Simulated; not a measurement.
# TiRe: the cost of one run

Method: DFT PBE, scalar-relativistic, plane waves, PAW.

## (1) Starting point

The structure is tetragonal, space group P4/mmm (No. 123). The conventional cell has a = 2.872 Å, b = 2.872 Å, c = 3.764 Å, α = 90.00°, β = 90.00°, γ = 90.00°. Ti (site symmetry 4/mmm) has 8 Re at 2.77 Å and 4 Ti at 2.87 Å as nearest neighbours. Re (site symmetry 4/mmm) is surrounded by 8 Ti at 2.77 Å and 4 Re at 2.87 Å.

Structure file:

```xyz
2
Lattice="2.8718 0.0000 0.0000 0.0000 2.8718 0.0000 0.0000 0.0000 3.7641" Properties=species:S:1:pos:R:3 pbc="T T T"
Ti    1.4359    1.4359    1.8820
Re    0.0000    0.0000    0.0000
```

This is candidate A: CuAu (L1_0) type (P4/mmm, No. 123).

(A quick probe on a coarse mesh, which set the mesh and smearing, is not shown.)

## (3) The relaxation (candidate A)

Input file input.yaml:

```yaml
crystal:
  lattice:
    - [2.8717821896, 0.0, 0.0]
    - [0.0, 2.8717821896, 0.0]
    - [0.0, 0.0, 3.7640859414]
  atoms:
    - { symbol: Ti, position: [0.5, 0.5, 0.5] }
    - { symbol: Re, position: [0.0, 0.0, 0.0] }
basis:
  ecutwfc: 420
kpoints:
  mp_grid: { grid: [20, 20, 14] }
hamiltonian:
  xc: pbe
scf:
  occupations: { method: gaussian, width: 0.1 }
output:
  forces: true
  stress: true
  eigenvalues: true
relax:
  adjacent_minimum: "off"
  f_tol: 0.01
  max_steps: 80
  cell: { stress_tol: 0.05 }
```

Started as:

```bash
$ dft run input.yaml --threads 1 --pin off --max-ram 2560MiB --backend cpu --events-out ev --progress --plain --runs-dir out
```

**Question.** How long does this run take on 1 thread of Intel Xeon 6975P-C (Granite Rapids), shared host, and how much memory does it need?

About 80 s, with a peak of 0.6 GiB.
